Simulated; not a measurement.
# YBiO3: from a guess to a relaxed structure, part 3 of 4

The task: take a trial cell of YBiO3 to zero force and stress.

DFT PBE, scalar-relativistic, plane waves, PAW.

## 4. Relaxation on the finer mesh

The end of the coarse run is made exact in the group found at a tolerance of 0.06 Å and reduced to its primitive cell, now 5 atoms.

input.yaml reads:

```yaml
crystal:
  lattice:
    - [4.4076489385, 0.0, 0.0]
    - [0.0, 4.4076489385, 0.0]
    - [0.0, 0.0, 4.4076489385]
  atoms:
    - { symbol: "Y", position: [0.5, 0.5, 0.5] }
    - { symbol: Bi, position: [0.0, 0.0, 0.0] }
    - { symbol: O, position: [0.5, 0.0, 0.0] }
    - { symbol: O, position: [0.0, 0.5, 0.0] }
    - { symbol: O, position: [0.0, 0.0, 0.5] }
basis:
  ecutwfc: 420
kpoints:
  mp_grid: { grid: [8, 8, 8] }
hamiltonian:
  xc: pbe
scf:
  occupations: { method: gaussian, width: 0.1 }
output:
  forces: true
  stress: true
  eigenvalues: true
  write_density: true
  write_potential: true
  elf: true
  volumetric_format: npy
relax:
  adjacent_minimum: "off"
  f_tol: 0.01
  max_steps: 80
  cell: { stress_tol: 0.05 }
```

Started as:

```sh
dft run input.yaml --threads 1 --pin off --max-ram 2560MiB --backend cpu --events-out ev --progress --plain --runs-dir out
```

Log:

```text
Warning: RAYON_NUM_THREADS=1 ignored (pool sized by the plan → 1); use --threads N
Engine: dft, aarch64-unknown-linux-gnu
Pseudopotentials: kind: paw
Pseudopotential: Y, paw, valence charge 11, recommended cutoff 420 eV (normal), Y.paw
Pseudopotential: Bi, paw, valence charge 15, recommended cutoff 420 eV (normal), Bi.paw
Pseudopotential: O, paw, valence charge 6, recommended cutoff 420 eV (normal), O.paw
Functional definition: PBE
  parameter kappa = 0.804
  parameter beta = 0.06672455060314922
  exchange = pbe_x(kappa = kappa, mu = beta*pi^2/3)
  correlation = pbe_c(beta = beta)
Crystal: 5 atoms, lattice volume = 85.629 Å³
Basis set: ecut = 420 eV, 1743 PW (Γ), exchange–correlation on 60×60×60 points (8 copies of the dense FFT grid, shifted against one another)
Bands: 27, of which v1, the nominal top of the filled ones, is band 22 counted from 1 (21 counted from 0)
Symmetry: 48 space group operations
Space group: Pm-3m (ITA 221), of the structure as read, at distance tolerance 4.4e-5 Å
k-points: 35 of 512
Non-local potential: Y, projectors of the file, l = 0: 3, l = 1: 2, l = 2: 2, l = 3: 1
Non-local potential: Bi, projectors of the file, l = 0: 2, l = 1: 2, l = 2: 2, l = 3: 2
Non-local potential: O, projectors of the file, l = 0: 2, l = 1: 2, l = 2: 1
PAW form: soft (Blöchl's): semilocal exchange-correlation on the pseudo side does not see the compensation charge
PAW one-centre angular grid: Y, 590 points (default); XC on 64 Gauss nodes
PAW one-centre angular grid: Bi, 590 points (default); XC on 64 Gauss nodes
PAW one-centre angular grid: O, 110 points (default); XC on 64 Gauss nodes
Initial density: superposition of atomic densities (neutral atoms: chi_scale 0, normalization atom), corrected by the library's trained network
Initial wavefunctions: pseudopotential atomic-orbital guess
Functional: x = pbe(κ = 0.804, μ = 0.2195149727645171), c = pbe(β = 0.06672455060314922)
SCF iter   1: F=—  HF=-17946.411446 eV  |F-HF|=—  |Δ(HF+E_count)|=         —  Δρ=3.81e-3  dr2=2.21e-2  ethr=1.77e-3  ⟨swp⟩=5.8  Hψ=3694  notcnv=0
preconditioner: auto → Kerker (q_TF=auto, 2.442 Å⁻¹)  [metal: Δε(μ)=0.022 eV  Ē_g=15.099 eV  σ=0.100 eV  W_gap=0.13  n_scr=18 (ndim 8)  ℏωp=26.0 eV  f_vac=0.000  D(μ)=2.19/eV (n_scr^D=18)]
SCF iter   2: F=—  HF=-17946.409413 eV  |F-HF|=—  |Δ(HF+E_count)|=   2.03e-3  Δρ=2.20e-3  dr2=9.24e-3  ethr=5.02e-5  ⟨swp⟩=1.7  Hψ=1358  notcnv=0
SCF iter   3: F=—  HF=-17946.407544 eV  |F-HF|=—  |Δ(HF+E_count)|=   1.87e-3  Δρ=4.70e-4  dr2=4.34e-4  ethr=2.10e-5  ⟨swp⟩=2.3  Hψ=1245  notcnv=0
SCF iter   4: F=—  HF=-17946.407471 eV  |F-HF|=—  |Δ(HF+E_count)|=   7.37e-5  Δρ=1.23e-4  dr2=1.62e-5  ethr=9.86e-7  ⟨swp⟩=2.1  Hψ=1289  notcnv=0
SCF iter   5: F=—  HF=-17946.407125 eV  |F-HF|=—  |Δ(HF+E_count)|=   3.45e-4  Δρ=2.38e-5  dr2=4.07e-7  ethr=3.67e-8  ⟨swp⟩=2.0  Hψ=1400  notcnv=0
SCF iter   6: F=—  HF=-17946.407126 eV  |F-HF|=—  |Δ(HF+E_count)|=   2.37e-7  Δρ=1.02e-5  dr2=1.08e-7  ethr=2.27e-10  ⟨swp⟩=11.6  Hψ=7422  notcnv=0
SCF iter   7: F=-17946.407126 eV  HF=-17946.407126 eV  |F-HF|=8.29e-10  |Δ(HF+E_count)|=   1.84e-8  Δρ=2.79e-6  dr2=1.00e-8  ethr=2.27e-10  ⟨swp⟩=7.9  Hψ=5704  notcnv=0
SCF 1 converged in 7 iterations: F = -17946.407126 eV  dr2 = 1.00e-8
relax step   1: F+E_penalty+E_count = -17946.40712561 eV  Δ(F+E_penalty+E_count) = +0.000e0 eV  max|allowed force component| = 2.055e-29 eV/Å  Δτ_max = 0.0000 Å  P = -0.659 GPa  Ω = 85.629 Å³  (7 SCF iters, dr2 threshold 1.00e-7 eV, accepted)
Crystal: 5 atoms, lattice volume = 84.846 Å³
Basis set: ecut = 420 eV, 1647 PW (Γ), exchange–correlation on 60×60×60 points (8 copies of the dense FFT grid, shifted against one another)
Initial density: handed on by an earlier stage of this run
Initial wavefunctions: those handed on with the density
iter 1 solved again at ethr=9.41e-7 eV; its pass at ethr=3.10e-3 eV (dr2=4.14e-4 eV) is discarded
SCF iter   1: F=—  HF=-17946.410601 eV  |F-HF|=—  |Δ(HF+E_count)|=         —  Δρ=5.40e-4  dr2=3.65e-4  ethr=9.41e-7  ⟨swp⟩=2.2  Hψ=4937  notcnv=0
preconditioner: auto → Kerker (q_TF=auto, 2.445 Å⁻¹)  [metal: Δε(μ)=0.070 eV  Ē_g=15.051 eV  σ=0.100 eV  W_gap=0.36  n_scr=18 (ndim 8)  ℏωp=26.1 eV  f_vac=0.000  D(μ)=1.62/eV (n_scr^D=6)]
SCF iter   2: F=—  HF=-17946.410145 eV  |F-HF|=—  |Δ(HF+E_count)|=   4.56e-4  Δρ=2.94e-4  dr2=1.56e-4  ethr=8.30e-7  ⟨swp⟩=1.4  Hψ=991  notcnv=0
SCF iter   3: F=—  HF=-17946.410112 eV  |F-HF|=—  |Δ(HF+E_count)|=   3.31e-5  Δρ=2.16e-4  dr2=3.40e-5  ethr=3.54e-7  ⟨swp⟩=2.0  Hψ=1547  notcnv=0
SCF iter   4: F=—  HF=-17946.410106 eV  |F-HF|=—  |Δ(HF+E_count)|=   5.91e-6  Δρ=5.20e-5  dr2=1.35e-6  ethr=7.74e-8  ⟨swp⟩=2.0  Hψ=1356  notcnv=0
SCF iter   5: F=-17946.410107 eV  HF=-17946.410107 eV  |F-HF|=5.70e-8  |Δ(HF+E_count)|=   9.44e-7  Δρ=9.28e-6  dr2=5.57e-8  ethr=1.14e-9  ⟨swp⟩=10.3  Hψ=7161  notcnv=0
SCF 2 converged in 5 iterations: F = -17946.410107 eV  dr2 = 5.57e-8
  Residual-converged pass: ⟨swp⟩=1.0  Hψ=1086  notcnv=0  max |occ|·‖R‖ = 7.1e-9 eV (tolerance 1.0e-8 eV)  dr2=5.57e-8  dr2_onsite=2.06e-9  max |Δocc| = 1.4e-9
relax step   2: F+E_penalty+E_count = -17946.41010718 eV  Δ(F+E_penalty+E_count) = -2.982e-3 eV  max|allowed force component| = 5.594e-30 eV/Å  Δτ_max = 0.0000 Å  P = +0.364 GPa  Ω = 84.846 Å³  energy of the carried Pulay correction = +2.235e-3 eV  (5 SCF iters, dr2 threshold 5.00e-7 eV, accepted)
Crystal: 5 atoms, lattice volume = 85.123 Å³
iter 1 solved again at ethr=1.10e-7 eV; its pass at ethr=3.10e-3 eV (dr2=4.83e-5 eV) is discarded
SCF iter   1: F=—  HF=-17946.410008 eV  |F-HF|=—  |Δ(HF+E_count)|=         —  Δρ=1.91e-4  dr2=4.40e-5  ethr=1.10e-7  ⟨swp⟩=2.4  Hψ=4941  notcnv=0
preconditioner: auto → Kerker (q_TF=auto, 2.444 Å⁻¹)  [metal: Δε(μ)=0.073 eV  Ē_g=15.046 eV  σ=0.100 eV  W_gap=0.38  n_scr=18 (ndim 8)  ℏωp=26.1 eV  f_vac=0.000  D(μ)=1.69/eV (n_scr^D=6)]
SCF iter   2: F=—  HF=-17946.409627 eV  |F-HF|=—  |Δ(HF+E_count)|=   3.81e-4  Δρ=1.04e-4  dr2=1.83e-5  ethr=1.00e-7  ⟨swp⟩=2.3  Hψ=1474  notcnv=0
SCF iter   3: F=—  HF=-17946.409623 eV  |F-HF|=—  |Δ(HF+E_count)|=   4.36e-6  Δρ=5.67e-5  dr2=2.40e-6  ethr=4.15e-8  ⟨swp⟩=2.0  Hψ=1551  notcnv=0
SCF iter   4: F=-17946.409623 eV  HF=-17946.409623 eV  |F-HF|=1.41e-9  |Δ(HF+E_count)|=   3.27e-7  Δρ=2.00e-5  dr2=2.16e-7  ethr=7.55e-10  ⟨swp⟩=7.8  Hψ=6931  notcnv=0
SCF 3 converged in 4 iterations: F = -17946.409623 eV  dr2 = 2.16e-7
relax step   3: F+E_penalty+E_count = -17946.40962251 eV  Δ(F+E_penalty+E_count) = +4.847e-4 eV  max|allowed force component| = 5.377e-30 eV/Å  Δτ_max = 0.0000 Å  P = -0.006 GPa  Ω = 85.123 Å³  energy of the carried Pulay correction = +1.441e-3 eV  (4 SCF iters, dr2 threshold 3.32e-7 eV, accepted)
Initial wavefunctions: pseudopotential atomic-orbital guess (no wavefunctions were taken with the density)
iter 1 solved again at ethr=6.13e-8 eV; its pass at ethr=3.10e-3 eV (dr2=2.70e-5 eV) is discarded
SCF iter   1: F=—  HF=-17946.408545 eV  |F-HF|=—  |Δ(HF+E_count)|=         —  Δρ=4.13e-5  dr2=3.25e-7  ethr=6.13e-8  ⟨swp⟩=3.9  Hψ=6861  notcnv=0
preconditioner: auto → Kerker (q_TF=auto, 2.444 Å⁻¹)  [metal: Δε(μ)=0.073 eV  Ē_g=15.044 eV  σ=0.100 eV  W_gap=0.38  n_scr=18 (ndim 8)  ℏωp=26.1 eV  f_vac=0.000  D(μ)=1.68/eV (n_scr^D=6)]
SCF iter   2: F=—  HF=-17946.408164 eV  |F-HF|=—  |Δ(HF+E_count)|=   3.81e-4  Δρ=2.14e-5  dr2=9.54e-8  ethr=7.38e-10  ⟨swp⟩=2.1  Hψ=1617  notcnv=0
SCF iter   3: F=—  HF=-17946.408164 eV  |F-HF|=—  |Δ(HF+E_count)|=   1.75e-7  Δρ=8.19e-6  dr2=5.32e-8  ethr=2.17e-10  ⟨swp⟩=2.0  Hψ=1409  notcnv=0
SCF iter   4: F=—  HF=-17946.408164 eV  |F-HF|=—  |Δ(HF+E_count)|=   2.06e-9  Δρ=2.67e-6  dr2=4.43e-9  ethr=1.21e-10  ⟨swp⟩=2.0  Hψ=1231  notcnv=0
SCF iter   5: F=—  HF=-17946.408164 eV  |F-HF|=—  |Δ(HF+E_count)|=   2.58e-9  Δρ=1.36e-6  dr2=9.56e-10  ethr=1.01e-11  ⟨swp⟩=2.6  Hψ=1697  notcnv=0
SCF iter   6: F=-17946.408164 eV  HF=-17946.408164 eV  |F-HF|=1.09e-11  |Δ(HF+E_count)|=  8.55e-10  Δρ=1.68e-7  dr2=2.27e-11  ethr=1.00e-12  ⟨swp⟩=5.1  Hψ=5397  notcnv=0
SCF 4 converged in 6 iterations: F = -17946.408164 eV  dr2 = 2.27e-11
relax step   4: F+E_penalty+E_count = -17946.40816428 eV  Δ(F+E_penalty+E_count) = +1.458e-3 eV  max|allowed force component| = 5.686e-30 eV/Å  Δτ_max = 0.0000 Å  P = -0.034 GPa  Ω = 85.123 Å³  stress off target by 3.38e-2 GPa  SCF on the basis re-selected at this cell (its energy is not comparable with the rows above)  (6 SCF iters)
basis re-selected at this cell: Δ(F+E_penalty+E_count) = +1.458e-3 eV, ΔP = -0.028 GPa vs the last step (what re-selecting the basis moved, of the pressure what is left beyond the Pulay correction that the steps carried, after the strain that the cell walked since its last selection, with what the two solves' SCF thresholds leave and, on support functions, any second-order correction that the steps lacked; it is no measure of the basis error at this ecutwfc). This SCF's stress stands 3.38e-2 GPa from its target on what of the cell is left free (relax.cell.stress_tol is 5.00e-2 GPa) and its largest allowed force component is 5.69e-30 eV/Å (relax.f_tol is 1.00e-2 eV/Å): within both
SCF converged after 6 iterations
Free energy (F): -17946.408164 eV
Harris-Foulkes:  -17946.408164 eV  (|F-HF|=1.09e-11)
Internal energy: -17946.399769 eV  (E = F + TS)
E sigma→0 (E₀):  -17946.403966 eV
Entropy (-TS):   -0.008396 eV (-1.679 meV/atom)
Fermi energy:    10.869825 eV
--- Per-component energies (eV) ---
  E_band       = -209.847567
  E_kinetic    = 1124.148490
  E_local      = -3203.362779  (includes V_loc(G=0)·N_el)
  E_nonlocal   = 760.028362
  E_hartree    = 1090.131166
  E_xc         = -545.640110
  E_vxc        = -625.048976  (∫ρ·V_xc dr)
  E_paw        = -13961.988871  (= ΣΔE_a)
  E_vpaw       = -445.881693  (= ΣTr[D̂ρ^β])
  E_aug_tail   = 0.006506  (compensation charges beyond the density's cutoff)
  E_ewald      = -3209.722533
  E_smearing   = -0.008396  (= −TS)
  E_closure    = 0.000000  (closes the sum)
  Σ components = -17946.408164   (vs F -17946.408164, Δ=0.00e0)
--- Forces (eV/Å), atoms counted from 1 ---
  atom   1  Y     -0.00000000     0.00000000     0.00000000
  atom   2  Bi     0.00000000     0.00000000    -0.00000000
  atom   3  O      0.00000000    -0.00000000     0.00000000
  atom   4  O      0.00000000    -0.00000000    -0.00000000
  atom   5  O      0.00000000     0.00000000    -0.00000000
  max |Σ_I F_I| component: 3.62e-30 eV/Å
--- Stress (GPa, compression-positive) ---
       -0.033829      -0.000000       0.000000
       -0.000000      -0.033829       0.000000
        0.000000       0.000000      -0.033829
  P = ⅓ Tr σ = -0.0338 GPa (-0.338 kbar)
--- Band table (eV; the first three rows and the last of 35) ---
  k-point 0: bands = ["-35.1032", "-14.9121", "-14.9121", "-14.9121", "-12.6532", "-12.6532", "-12.1455", "-12.1455", "-12.1455", "-9.2937", "-6.7788", "-6.7788", "3.6143", "3.6810", "3.6810", "3.6810", "7.1798", "7.1798", "7.1798", "7.2099", "7.2099", "7.2099", "10.3684", "10.3684", "10.5034", "11.4507", "11.4507"]
  k-point 1: bands = ["-35.1030", "-14.9182", "-14.9117", "-14.9117", "-12.6530", "-12.6224", "-12.1467", "-12.1467", "-12.1454", "-9.2377", "-6.9117", "-6.7768", "2.5968", "3.7070", "3.7070", "4.7850", "7.0558", "7.1292", "7.1292", "7.1825", "7.1825", "7.3012", "10.4933", "10.5597", "10.8050", "11.4616", "11.5828"]
  k-point 2: bands = ["-35.1027", "-14.9331", "-14.9109", "-14.9109", "-12.6524", "-12.5463", "-12.1498", "-12.1498", "-12.1453", "-9.0682", "-7.2682", "-6.7720", "1.8455", "3.7702", "3.7702", "5.4132", "6.7969", "7.0214", "7.0214", "7.1092", "7.1092", "7.9970", "10.8090", "10.9852", "11.4885", "11.5908", "11.9004"]
  k-point 34: bands = ["-35.1001", "-14.9364", "-14.9364", "-14.9364", "-12.2891", "-12.2891", "-12.1632", "-12.1632", "-12.1632", "-8.0151", "-8.0151", "-8.0151", "-2.1333", "5.6827", "5.6827", "5.6827", "7.5445", "7.5445", "7.9826", "7.9826", "7.9826", "10.6555", "10.6555", "10.6555", "12.1310", "12.1310", "12.9186"]
--- Relaxed structure (3 steps of the walk, 3 accepted, 1 SCFs on fresh bases) ---
  F+E_penalty+E_count = -17946.40816428 eV   max|allowed force component| = 5.686e-30 eV/Å   (the final SCF, on the basis selected at the relaxed cell)
  cell:  # Å, volume = 85.1232 Å³
    - [4.398952799650784, 1.4444474582904269e-34, -1.925929944387236e-34]
    - [0.0, 4.398952799650784, 0.0]
    - [-1.925929944387236e-34, 0.0, 4.398952799650784]
  atoms:
    - { symbol: Y, position: [0.5, 0.5, 0.5] }
    - { symbol: Bi, position: [-2.2757904121048473e-38, 5.120528392893464e-38, -1.99131659616924e-38] }
    - { symbol: O, position: [0.5, 2.275790396846086e-38, 8.534213987603524e-39] }
    - { symbol: O, position: [9.103161577879946e-38, 0.5, 5.120528392727877e-38] }
    - { symbol: O, position: [2.617158955474362e-37, 2.2757903968461387e-38, 0.5] }
```

Run time: 17 s. Hardware: 1 thread of Arm Neoverse V2, shared host; peak memory 0.39 GiB.

Step by step:

```csv
step,E - E(step 1) (eV/cell),largest force component (eV/Å),pressure (GPa),volume (Å³)
1,0.0000,0.0000,-0.66,85.63
2,-0.0030,0.0000,0.36,84.85
3,-0.0025,0.0000,-0.01,85.12
4,-0.0010,0.0000,-0.03,85.12
```

Step 1 is the start. Step 4 repeats the geometry before it on a plane-wave basis chosen anew for that cell, so its energy need not be comparable with the rows above.

|  | before | after | change |
| --- | --- | --- | --- |
| a (Å) | 4.408 | 4.399 | -0.2 % |
| b (Å) | 4.408 | 4.399 | -0.2 % |
| c (Å) | 4.408 | 4.399 | -0.2 % |
| volume (Å³/atom) | 17.13 | 17.02 | -0.6 % |
| shortest distance (Å) | 2.204 | 2.199 | -0.2 % |
| space group (0.01 Å) | Pm-3m | Pm-3m | same |

Forces and stress were held to the start's 48 operations: a distortion of lower symmetry was not tested.

Density in a lattice plane of the grid's cell (edges 4.40 and 4.40 Å, at 0.000 of the third edge), which holds Bi and O.

Ten even steps from ' ' (0.03 e/Å³) to '@' (8.23 e/Å³):
```
%%%%**==::..    ..::==##%%##==::..    ..::==**%%
****==--..        ..::======::..        ..--==**
----::..            ..........            ..::--
......                                      ....
                                                
                                                
......                                      ....
====::..                                  ..::==
####==::..                              ..::==##
@@%%++--..                              ..--++%%
####==::..                              ..::==##
====::..                                  ..::==
......                                      ....
                                                
                                                
......                                      ....
----::..            ..........            ..::--
****==--..        ..::======::..        ..--==**
%%%%**==::..    ..::==##%%##==::..    ..::==**%%
@@@@##++::..    ..--++%%@@%%++--..    ..::++##@@
```
Columns run along the first of these edges and rows up along the second, over one cell in 24 and 20 even steps from the bottom left corner. Atoms in the plane (fractional): Bi at (1.00, 1.00), O at (0.50, 0.00), O at (0.00, 0.50).

ELF in the same plane.

Values, 12 rows by 12 columns:
```
0.11 0.22 0.41 0.25 0.59 0.80 0.70 0.80 0.59 0.25 0.41 0.22
0.37 0.41 0.35 0.18 0.38 0.73 0.80 0.73 0.38 0.18 0.35 0.41
0.27 0.25 0.18 0.10 0.14 0.39 0.52 0.39 0.14 0.10 0.18 0.25
0.66 0.59 0.38 0.14 0.06 0.11 0.17 0.11 0.06 0.14 0.38 0.59
0.69 0.80 0.73 0.39 0.11 0.06 0.07 0.06 0.11 0.39 0.73 0.80
0.25 0.70 0.80 0.52 0.17 0.07 0.06 0.07 0.17 0.52 0.80 0.70
0.69 0.80 0.73 0.39 0.11 0.06 0.07 0.06 0.11 0.39 0.73 0.80
0.66 0.59 0.38 0.14 0.06 0.11 0.17 0.11 0.06 0.14 0.38 0.59
0.27 0.25 0.18 0.10 0.14 0.39 0.52 0.39 0.14 0.10 0.18 0.25
0.37 0.41 0.35 0.18 0.38 0.73 0.80 0.73 0.38 0.18 0.35 0.41
0.11 0.22 0.41 0.25 0.59 0.80 0.70 0.80 0.59 0.25 0.41 0.22
0.53 0.11 0.37 0.27 0.66 0.69 0.25 0.69 0.66 0.27 0.37 0.11
```
Columns run along the first of these edges and rows up along the second, over one cell in 12 and 12 even steps from the bottom left corner. Atoms in the plane (fractional): Bi at (1.00, 1.00), O at (0.50, 0.00), O at (0.00, 0.50).

Both are smooth fields of the valence electrons: close to the nuclei they are not physical.

The highest ELF values outside the cores: 0.83 in the shell around O, 0.6 Å from O.

(Part 3 of 4 ends here.)
